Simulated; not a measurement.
# LaTlO2: how the settings move a single-point run

Aim: see which settings change the result for LaTlO2, by how much, and at what cost. The cell is built on a prototype (ordering on rocksalt) and needn't be the phase found in nature.

Method: reference: DFT, PBEsol, plane waves, PAW.

3 further runs of the same task are left out: 3 that didn't finish.

## 1. The starting structure

It takes space group P4/mmm (No. 123, tetragonal). The conventional cell has a = 3.781 Å, b = 3.781 Å, c = 5.031 Å, α = 90.00°, β = 90.00°, γ = 90.00°. Tl (site symmetry 4/mmm) is surrounded by 6 O at 2.52 to 2.67 Å. O (site symmetry 4/mmm) is surrounded by 2 Tl at 2.52 Å and 4 La at 2.67 Å. La (site symmetry 4/mmm) is surrounded by 6 O at 2.52 to 2.67 Å. O (site symmetry 4/mmm) has 2 La at 2.52 Å and 4 Tl at 2.67 Å as nearest neighbours.

Coordinates:

```xyz
4
Lattice="3.7807 0.0000 0.0000 0.0000 3.7807 0.0000 0.0000 0.0000 5.0309" Properties=species:S:1:pos:R:3 pbc="T T T"
Tl    0.0000    0.0000    0.0000
O     0.0000    0.0000    2.5154
La    1.8904    1.8904    2.5154
O     1.8904    1.8904    0.0000
```

## 2. Baseline

Input file input.yaml:

```yaml
crystal:
  lattice:
    - [3.7807354243, 0.0, 0.0]
    - [0.0, 3.7807354243, 0.0]
    - [0.0, 0.0, 5.0308832628]
  atoms:
    - { symbol: Tl, position: [0.0, 0.0, 0.0] }
    - { symbol: O, position: [0.0, 0.0, 0.5] }
    - { symbol: La, position: [0.5, 0.5, 0.5] }
    - { symbol: O, position: [0.5, 0.5, 0.0] }
kpoints:
  mp_grid: { grid: [6, 6, 4] }
hamiltonian:
  xc: pbesol
scf:
  occupations: { method: fermi_dirac, width: 0.02 }
  n_extra_bands: 5
output:
  forces: true
  stress: true
  eigenvalues: true
```

Started as:

```
> dft run input.yaml --threads 4 --pin off --max-ram 3686MiB --backend cpu --events-out ev --progress --plain --runs-dir out
```

What it wrote, cut to the lines that bear on the results:

```text
Warning: RAYON_NUM_THREADS=4 ignored (pool sized by the plan → 4); use --threads N
scf.n_extra_bands = 5 over 18 filled bands (N_el = 36.0): the run solves 23 bands
[...]
Pseudopotentials: kind: paw
Pseudopotential: Tl, paw, valence charge 13, recommended cutoff 420 eV (normal), Tl.paw
Pseudopotential: O, paw, valence charge 6, recommended cutoff 420 eV (normal), O.paw
Pseudopotential: La, paw, valence charge 11, recommended cutoff 420 eV (normal), La.paw
Functional definition: PBEsol
[...]
Crystal: 4 atoms, lattice volume = 71.911 Å³
Basis set: ecut = 420 eV, 1393 PW (Γ), exchange–correlation on 54×54×72 points (8 copies of the dense FFT grid, shifted against one another)
Bands: 23, of which v1, the nominal top of the filled ones, is band 18 counted from 1 (17 counted from 0)
Symmetry: 16 space group operations
Space group: P4/mmm (ITA 123), of the structure as read, at distance tolerance 4.2e-5 Å
k-points: 30 of 144
[...]
SCF iter   1: F=—  HF=-18581.231765 eV  |F-HF|=—  |Δ(HF+E_count)|=         —  Δρ=1.72e-2  dr2=2.12e-1  ethr=1.77e-3  ⟨swp⟩=5.0  Hψ=2946  notcnv=0
[...]
SCF iter   8: F=-18581.194126 eV  HF=-18581.194126 eV  |F-HF|=2.83e-9  |Δ(HF+E_count)|=   5.52e-8  Δρ=4.88e-6  dr2=2.83e-8  ethr=2.78e-10  ⟨swp⟩=8.0  Hψ=3112  notcnv=0
[...]
SCF converged after 8 iterations
Free energy (F): -18581.194126 eV
[...]
E sigma→0 (E₀):  -18581.191740 eV
Entropy (-TS):   -0.004773 eV (-1.193 meV/atom)
Fermi energy:    11.598850 eV
[...]
--- Forces (eV/Å), atoms counted from 1 ---
  atom   1  Tl    -0.00000000    -0.00000000     0.00000000
  atom   2  O     -0.00000000     0.00000000     0.00000000
  atom   3  La     0.00000000     0.00000000     0.00000000
  atom   4  O      0.00000000     0.00000000     0.00000000
[...]
--- Stress (GPa, compression-positive) ---
       -3.198163       0.000000       0.000000
        0.000000      -3.198163       0.000000
        0.000000       0.000000      -3.406378
  P = ⅓ Tr σ = -3.2676 GPa (-32.676 kbar)
--- Band table (eV; the first three rows and the last of 30) ---
  k-point 0: bands = ["-21.4990", "-6.7797", "-6.1433", "-5.3014", "-4.9372", "-4.9372", "0.5582", "0.7298", "0.7298", "0.8590", "0.9968", "6.3070", "6.8371", "7.8989", "7.8989", "8.3682", "8.3682", "8.9256", "11.0505", "13.0405", "13.3670", "13.5617", "13.5617"]
[...]
```

It took 1.8 s on 4 threads of Intel Xeon Platinum 8488C (Sapphire Rapids), shared host; peak memory 0.51 GiB.

## 3. Changing settings: ecutwfc 200

Edit input.yaml of step 2 so:

```diff
@@ -21 +21,3 @@
   eigenvalues: true
+basis:
+  ecutwfc: 200
```

Started as:

```
> dft run input.yaml --threads 4 --pin off --max-ram 3686MiB --backend cpu --events-out ev --progress --plain --runs-dir out
```

What it wrote, cut to the lines that bear on the results:

```text
Warning: basis.ecutwfc = 200 eV is below the records' recommended 420 eV, and the density's cutoff is lower with it unless basis.ecutrho_ratio is high enough to keep the records' density cutoff: compare with a run at a higher cutoff
Warning: RAYON_NUM_THREADS=4 ignored (pool sized by the plan → 4); use --threads N
scf.n_extra_bands = 5 over 18 filled bands (N_el = 36.0): the run solves 23 bands
[...]
[... 5 set-up lines as earlier in the session ...]
[...]
Crystal: 4 atoms, lattice volume = 71.911 Å³
Basis set: ecut = 200 eV, 455 PW (Γ), exchange–correlation on 36×36×48 points (8 copies of the dense FFT grid, shifted against one another)
Bands: 23, of which v1, the nominal top of the filled ones, is band 18 counted from 1 (17 counted from 0)
[...]
[... 1 set-up line as earlier in the session ...]
k-points: 30 of 144
[...]
SCF iter   1: F=—  HF=-18564.625743 eV  |F-HF|=—  |Δ(HF+E_count)|=         —  Δρ=1.33e-1  dr2=7.79e0  ethr=1.77e-3  ⟨swp⟩=4.5  Hψ=2991  notcnv=0
[...]
SCF iter  10: F=-18562.439807 eV  HF=-18562.439807 eV  |F-HF|=1.74e-9  |Δ(HF+E_count)|=   1.59e-8  Δρ=2.40e-6  dr2=3.58e-9  ethr=2.78e-10  ⟨swp⟩=6.4  Hψ=2402  notcnv=0
[...]
SCF converged after 10 iterations
Free energy (F): -18562.439807 eV
[...]
E sigma→0 (E₀):  -18562.437549 eV
Entropy (-TS):   -0.004517 eV (-1.129 meV/atom)
Fermi energy:    11.635176 eV
[...]
--- Forces (eV/Å), atoms counted from 1 ---
  atom   1  Tl    -0.00000000     0.00000000     0.00000000
  atom   2  O     -0.00000000     0.00000000     0.00000000
  atom   3  La     0.00000000     0.00000000     0.00000000
  atom   4  O      0.00000000     0.00000000     0.00000000
[...]
--- Stress (GPa, compression-positive) ---
        0.748389       0.000000       0.000000
        0.000000       0.748389       0.000000
        0.000000       0.000000      -5.558161
  P = ⅓ Tr σ = -1.3538 GPa (-13.538 kbar)
--- Band table (eV; the first three rows and the last of 30) ---
[... band rows left out ...]
[...]
```

Run time: 1.1 s. Hardware: 4 threads of Intel Xeon Platinum 8488C (Sapphire Rapids), shared host; peak memory 0.42 GiB.

Changing the cutoff moves the energy by +4.69 eV/atom, and the pressure goes from -3.3 to -1.4 GPa. The lower cutoff gives the higher energy: the smaller basis describes the state less well. The log warns that the cutoff is under what these potentials recommend, so the shift is basis error. Cost: 10 SCF cycles against 8, 1.1 s against 1.8 s.

## 4. Changed: mp_grid.shift [0.5, 0.5, 0.5]

Edit input.yaml of step 2 so:

```diff
@@ -11,3 +11,3 @@
 kpoints:
-  mp_grid: { grid: [6, 6, 4] }
+  mp_grid: { grid: [6, 6, 4], shift: [0.5, 0.5, 0.5] }
 hamiltonian:
```

Started as:

```
> dft run input.yaml --threads 4 --pin off --max-ram 3686MiB --backend cpu --events-out ev --progress --plain --runs-dir out
```

What it wrote, cut to the lines that bear on the results:

```text
Warning: RAYON_NUM_THREADS=4 ignored (pool sized by the plan → 4); use --threads N
scf.n_extra_bands = 5 over 18 filled bands (N_el = 36.0): the run solves 23 bands
[...]
[... 5 set-up lines as earlier in the session ...]
[...]
Crystal: 4 atoms, lattice volume = 71.911 Å³
Basis set: ecut = 420 eV, 1393 PW (Γ), exchange–correlation on 54×54×72 points (8 copies of the dense FFT grid, shifted against one another)
Bands: 23, of which v1, the nominal top of the filled ones, is band 18 counted from 1 (17 counted from 0)
[... 2 set-up lines as earlier in the session ...]
[...]
SCF iter   1: F=—  HF=-18581.239234 eV  |F-HF|=—  |Δ(HF+E_count)|=         —  Δρ=1.64e-2  dr2=1.87e-1  ethr=1.77e-3  ⟨swp⟩=4.8  Hψ=1172  notcnv=0
[...]
SCF iter   8: F=-18581.201255 eV  HF=-18581.201255 eV  |F-HF|=5.37e-8  |Δ(HF+E_count)|=   1.61e-7  Δρ=6.59e-6  dr2=7.44e-8  ethr=2.78e-10  ⟨swp⟩=7.5  Hψ=1397  notcnv=0
[...]
SCF converged after 8 iterations
Free energy (F): -18581.201255 eV
[...]
E sigma→0 (E₀):  -18581.200992 eV
Entropy (-TS):   -0.000526 eV (-0.131 meV/atom)
Fermi energy:    11.451801 eV
[...]
--- Forces (eV/Å), atoms counted from 1 ---
  atom   1  Tl     0.00000000     0.00000000     0.00000000
  atom   2  O     -0.00000000    -0.00000000     0.00000000
  atom   3  La     0.00000000    -0.00000000     0.00000000
  atom   4  O     -0.00000000    -0.00000000     0.00000000
[...]
--- Stress (GPa, compression-positive) ---
       -3.812099       0.000000       0.000000
        0.000000      -3.812099       0.000000
        0.000000       0.000000      -2.637143
  P = ⅓ Tr σ = -3.4204 GPa (-34.204 kbar)
--- Band table (eV; the first three rows and the last of 12) ---
[... band rows left out ...]
[...]
```

Wall time 1.1 s (4 threads of Intel Xeon Platinum 8488C (Sapphire Rapids), shared host); peak memory 0.47 GiB.

Changing the k-point mesh moves the energy by -1.8 meV/atom. The energy is not variational in the mesh, so the sign tells nothing. Cost: 1.1 s against 1.8 s.

## 5. Variant: mp_grid.grid [5, 5, 5]

Edit input.yaml of step 2 so:

```diff
@@ -11,3 +11,3 @@
 kpoints:
-  mp_grid: { grid: [6, 6, 4] }
+  mp_grid: { grid: [5, 5, 5] }
 hamiltonian:
```

Started as:

```
> dft run input.yaml --threads 4 --pin off --max-ram 3686MiB --backend cpu --events-out ev --progress --plain --runs-dir out
```

What it wrote, cut to the lines that bear on the results:

```text
Warning: RAYON_NUM_THREADS=4 ignored (pool sized by the plan → 4); use --threads N
scf.n_extra_bands = 5 over 18 filled bands (N_el = 36.0): the run solves 23 bands
[...]
[... 5 set-up lines as earlier in the session ...]
[...]
Crystal: 4 atoms, lattice volume = 71.911 Å³
Basis set: ecut = 420 eV, 1393 PW (Γ), exchange–correlation on 54×54×72 points (8 copies of the dense FFT grid, shifted against one another)
Bands: 23, of which v1, the nominal top of the filled ones, is band 18 counted from 1 (17 counted from 0)
[... 2 set-up lines as earlier in the session ...]
[...]
SCF iter   1: F=—  HF=-18581.214639 eV  |F-HF|=—  |Δ(HF+E_count)|=         —  Δρ=1.35e-2  dr2=1.39e-1  ethr=1.77e-3  ⟨swp⟩=5.1  Hψ=1780  notcnv=0
[...]
SCF iter   9: F=-18581.174927 eV  HF=-18581.174927 eV  |F-HF|=2.35e-9  |Δ(HF+E_count)|=   5.86e-9  Δρ=2.86e-6  dr2=7.77e-9  ethr=2.78e-10  ⟨swp⟩=6.9  Hψ=1779  notcnv=0
[...]
SCF converged after 9 iterations
Free energy (F): -18581.174927 eV
[...]
E sigma→0 (E₀):  -18581.172739 eV
Entropy (-TS):   -0.004376 eV (-1.094 meV/atom)
Fermi energy:    11.581175 eV
[...]
--- Forces (eV/Å), atoms counted from 1 ---
  atom   1  Tl    -0.00000000     0.00000000     0.00000000
  atom   2  O     -0.00000000     0.00000000     0.00000000
  atom   3  La     0.00000000    -0.00000000     0.00000000
  atom   4  O      0.00000000     0.00000000     0.00000000
[...]
--- Stress (GPa, compression-positive) ---
       -2.082269       0.000000       0.000000
        0.000000      -2.082269       0.000000
        0.000000       0.000000      -2.874354
  P = ⅓ Tr σ = -2.3463 GPa (-23.463 kbar)
--- Band table (eV; the first three rows and the last of 18) ---
[... band rows left out ...]
[...]
```

Run time: 1.3 s. Hardware: 4 threads of Intel Xeon Platinum 8488C (Sapphire Rapids), shared host; peak memory 0.49 GiB.

Changing the k-point mesh moves the energy by +4.8 meV/atom, and the pressure goes from -3.3 to -2.3 GPa. The energy is not variational in the mesh, so the sign tells nothing.

## 6. Changing settings: dr2_threshold 1.0e-12

Edit input.yaml of step 2 so:

```diff
@@ -17,2 +17,4 @@
   n_extra_bands: 5
+  convergence: { dr2_threshold: 1.0e-12 }
+  max_iter: 87
 output:
```

Started as:

```
> dft run input.yaml --threads 4 --pin off --max-ram 3686MiB --backend cpu --events-out ev --progress --plain --runs-dir out
```

What it wrote, cut to the lines that bear on the results:

```text
Warning: RAYON_NUM_THREADS=4 ignored (pool sized by the plan → 4); use --threads N
scf.n_extra_bands = 5 over 18 filled bands (N_el = 36.0): the run solves 23 bands
[...]
[... 5 set-up lines as earlier in the session ...]
[...]
Crystal: 4 atoms, lattice volume = 71.911 Å³
Basis set: ecut = 420 eV, 1393 PW (Γ), exchange–correlation on 54×54×72 points (8 copies of the dense FFT grid, shifted against one another)
Bands: 23, of which v1, the nominal top of the filled ones, is band 18 counted from 1 (17 counted from 0)
[... 2 set-up lines as earlier in the session ...]
[...]
the search or the solves at the SCF's close seem to have found levels that the self-consistency loop had missed (the run counts 3). By its estimate they hold under 1e-12 electrons; where the run keeps them, the occupations were computed again with them
[...]
SCF converged after 12 iterations
Free energy (F): -18581.194126 eV
[...]
E sigma→0 (E₀):  -18581.191739 eV
Entropy (-TS):   -0.004774 eV (-1.194 meV/atom)
Fermi energy:    11.598854 eV
[...]
--- Forces (eV/Å), atoms counted from 1 ---
  atom   1  Tl     0.00000000     0.00000000     0.00000000
  atom   2  O      0.00000000     0.00000000     0.00000000
  atom   3  La     0.00000000     0.00000000     0.00000000
  atom   4  O      0.00000000    -0.00000000     0.00000000
[...]
--- Stress (GPa, compression-positive) ---
       -3.197389       0.000000       0.000000
        0.000000      -3.197389       0.000000
        0.000000       0.000000      -3.406313
  P = ⅓ Tr σ = -3.2670 GPa (-32.670 kbar)
--- Band table (eV; the first three rows and the last of 30) ---
[... band rows left out ...]
[...]
```

Run time: 2 s. Hardware: 4 threads of Intel Xeon Platinum 8488C (Sapphire Rapids), shared host; peak memory 0.5 GiB.

The changed convergence setting doesn't alter the result here (within 0.5 meV/atom). Cost: 12 SCF cycles against 8.

## 7. Changing settings: mp_grid.grid [8, 8, 1]

Edit input.yaml of step 2 so:

```diff
@@ -11,3 +11,3 @@
 kpoints:
-  mp_grid: { grid: [6, 6, 4] }
+  mp_grid: { grid: [8, 8, 1] }
 hamiltonian:
```

Started as:

```
> dft run input.yaml --threads 4 --pin off --max-ram 3686MiB --backend cpu --events-out ev --progress --plain --runs-dir out
```

What it wrote, cut to the lines that bear on the results:

```text
Warning: RAYON_NUM_THREADS=4 ignored (pool sized by the plan → 4); use --threads N
scf.n_extra_bands = 5 over 18 filled bands (N_el = 36.0): the run solves 23 bands
[...]
[... 5 set-up lines as earlier in the session ...]
[...]
Crystal: 4 atoms, lattice volume = 71.911 Å³
Basis set: ecut = 420 eV, 1393 PW (Γ), exchange–correlation on 54×54×72 points (8 copies of the dense FFT grid, shifted against one another)
Bands: 23, of which v1, the nominal top of the filled ones, is band 18 counted from 1 (17 counted from 0)
[... 2 set-up lines as earlier in the session ...]
[...]
SCF iter   1: F=—  HF=-18581.217763 eV  |F-HF|=—  |Δ(HF+E_count)|=         —  Δρ=3.20e-2  dr2=8.60e-1  ethr=1.77e-3  ⟨swp⟩=5.0  Hψ=1483  notcnv=0
[...]
SCF iter   9: F=-18581.049035 eV  HF=-18581.049035 eV  |F-HF|=1.00e-9  |Δ(HF+E_count)|=   1.18e-8  Δρ=2.80e-6  dr2=5.52e-9  ethr=2.78e-10  ⟨swp⟩=8.6  Hψ=1536  notcnv=0
[...]
SCF converged after 9 iterations
Free energy (F): -18581.049035 eV
[...]
E sigma→0 (E₀):  -18581.048210 eV
Entropy (-TS):   -0.001650 eV (-0.412 meV/atom)
Fermi energy:    11.428081 eV
[...]
--- Forces (eV/Å), atoms counted from 1 ---
  atom   1  Tl    -0.00000000    -0.00000000     0.00000000
  atom   2  O     -0.00000000     0.00000000     0.00000000
  atom   3  La     0.00000000     0.00000000     0.00000000
  atom   4  O     -0.00000000    -0.00000000     0.00000000
[...]
--- Stress (GPa, compression-positive) ---
       -3.993780       0.000000       0.000000
        0.000000      -3.993780       0.000000
        0.000000       0.000000      -0.498616
  P = ⅓ Tr σ = -2.8287 GPa (-28.287 kbar)
--- Band table (eV; the first three rows and the last of 15) ---
[... band rows left out ...]
[...]
```

It took 1.3 s on 4 threads of Intel Xeon Platinum 8488C (Sapphire Rapids), shared host; peak memory 0.48 GiB.

Changing the k-point mesh moves the energy by +36.3 meV/atom, and the pressure goes from -3.3 to -2.8 GPa. The energy is not variational in the mesh, so the sign tells nothing.

## 8. Changed: occupations.width 0.001

Edit input.yaml of step 2 so:

```diff
@@ -15,3 +15,3 @@
 scf:
-  occupations: { method: fermi_dirac, width: 0.02 }
+  occupations: { method: fermi_dirac, width: 0.001 }
   n_extra_bands: 5
```

Started as:

```
> dft run input.yaml --threads 4 --pin off --max-ram 3686MiB --backend cpu --events-out ev --progress --plain --runs-dir out
```

What it wrote, cut to the lines that bear on the results:

```text
Warning: RAYON_NUM_THREADS=4 ignored (pool sized by the plan → 4); use --threads N
scf.n_extra_bands = 5 over 18 filled bands (N_el = 36.0): the run solves 23 bands
[...]
[... 5 set-up lines as earlier in the session ...]
[...]
Crystal: 4 atoms, lattice volume = 71.911 Å³
Basis set: ecut = 420 eV, 1393 PW (Γ), exchange–correlation on 54×54×72 points (8 copies of the dense FFT grid, shifted against one another)
Bands: 23, of which v1, the nominal top of the filled ones, is band 18 counted from 1 (17 counted from 0)
[... 2 set-up lines as earlier in the session ...]
[...]
the search or the solves at the SCF's close seem to have found levels that the self-consistency loop had missed (the run counts 1). By its estimate they hold under 1e-12 electrons; where the run keeps them, the occupations were computed again with them
[...]
SCF converged after 11 iterations
Free energy (F): -18581.190365 eV
[...]
E sigma→0 (E₀):  -18581.190326 eV
Entropy (-TS):   -0.000078 eV (-0.020 meV/atom)
Fermi energy:    11.595486 eV
[...]
--- Forces (eV/Å), atoms counted from 1 ---
  atom   1  Tl    -0.00000000    -0.00000000     0.00000000
  atom   2  O     -0.00000000    -0.00000000     0.00000000
  atom   3  La     0.00000000     0.00000000     0.00000000
  atom   4  O      0.00000000     0.00000000     0.00000000
[...]
--- Stress (GPa, compression-positive) ---
       -3.163082       0.000000       0.000000
        0.000000      -3.163082       0.000000
        0.000000       0.000000      -3.704506
  P = ⅓ Tr σ = -3.3436 GPa (-33.436 kbar)
--- Band table (eV; the first three rows and the last of 30) ---
[... band rows left out ...]
[...]
```

Run time: 2 s. Hardware: 4 threads of Intel Xeon Platinum 8488C (Sapphire Rapids), shared host; peak memory 0.52 GiB.

Changing the smearing hardly moves the energy: +0.4 meV/atom. Cost: 11 SCF cycles against 8.

## 9. Comparison

| run | ending | energy change | pressure (GPa) | gap (eV) | force (eV/Å) | cycles | time |
| --- | --- | --- | --- | --- | --- | --- | --- |
| reference | converged | 0 | -3.3 | 0.00 | 0.00 | 8 | 1.8 s |
| 1: ecutwfc 200 | converged | +4.69 eV/atom | -1.4 | 0.00 | 0.00 | 10 | 1.1 s |
| 2: mp_grid.shift [0.5, 0.5, 0.5] | converged | -1.8 meV/atom | -3.4 | 0.00 | 0.00 | 8 | 1.1 s |
| 3: mp_grid.grid [5, 5, 5] | converged | +4.8 meV/atom | -2.3 | 0.00 | 0.00 | 9 | 1.3 s |
| 4: dr2_threshold 1.0e-12 | converged | 0.0 meV/atom | -3.3 | 0.00 | 0.00 | 12 | 2 s |
| 5: mp_grid.grid [8, 8, 1] | converged | +36.3 meV/atom | -2.8 | 0.00 | 0.00 | 9 | 1.3 s |
| 6: occupations.width 0.001 | converged | +0.4 meV/atom (σ→0) | -3.3 | 0.00 | 0.00 | 11 | 2 s |

Residual by cycle in the longest SCF loop of each run; runs are numbered as in the table. The quantity is the density residual dr2, in eV.

| cycle | reference | run 1 | run 2 | run 3 | run 4 | run 5 | run 6 |
| --- | --- | --- | --- | --- | --- | --- | --- |
| 1 | 0.212 | 7.79 | 0.187 | 0.139 | 0.212 | 0.86 | 0.213 |
| 2 | 0.193 | 0.865 | 0.0423 | 0.0422 | 0.193 | 0.274 | 0.198 |
| 3 | 0.00477 | 0.124 | 0.00305 | 0.0107 | 0.00477 | 0.0274 | 0.0182 |
| 4 | 4.9e-4 | 0.0575 | 7.7e-4 | 0.00172 | 4.9e-4 | 0.00385 | 0.00346 |
| 5 | 9.9e-5 | 0.0131 | 1.4e-4 | 7.2e-4 | 9.9e-5 | 5.4e-4 | 0.00152 |
| 6 | 1.9e-5 | 1.4e-4 | 2.0e-5 | 1.2e-5 | 1.9e-5 | 1.1e-4 | 7.3e-4 |
| 7 | 6.5e-7 | 9.5e-6 | 1.9e-6 | 5.1e-6 | 6.4e-7 | 3.4e-6 | 4.9e-4 |
| 8 | 2.8e-8 | 2.5e-6 | 7.4e-8 | 1.4e-7 | 2.6e-8 | 2.8e-7 | 1.2e-4 |
| 9 | - | 1.1e-7 | - | 7.8e-9 | 1.4e-9 | 5.5e-9 | 1.1e-5 |
| 10 | - | 3.6e-9 | - | - | 5.0e-11 | - | 9.4e-6 |
| 11 | - | - | - | - | 2.8e-12 | - | 3.3e-8 |
| 12 | - | - | - | - | 2.5e-13 | - | - |

What this shows: Run 1 ran under the cutoff that the potentials recommend, as the log warns, so basis error is mixed into its values, and swamps them where the cutoff is far short.
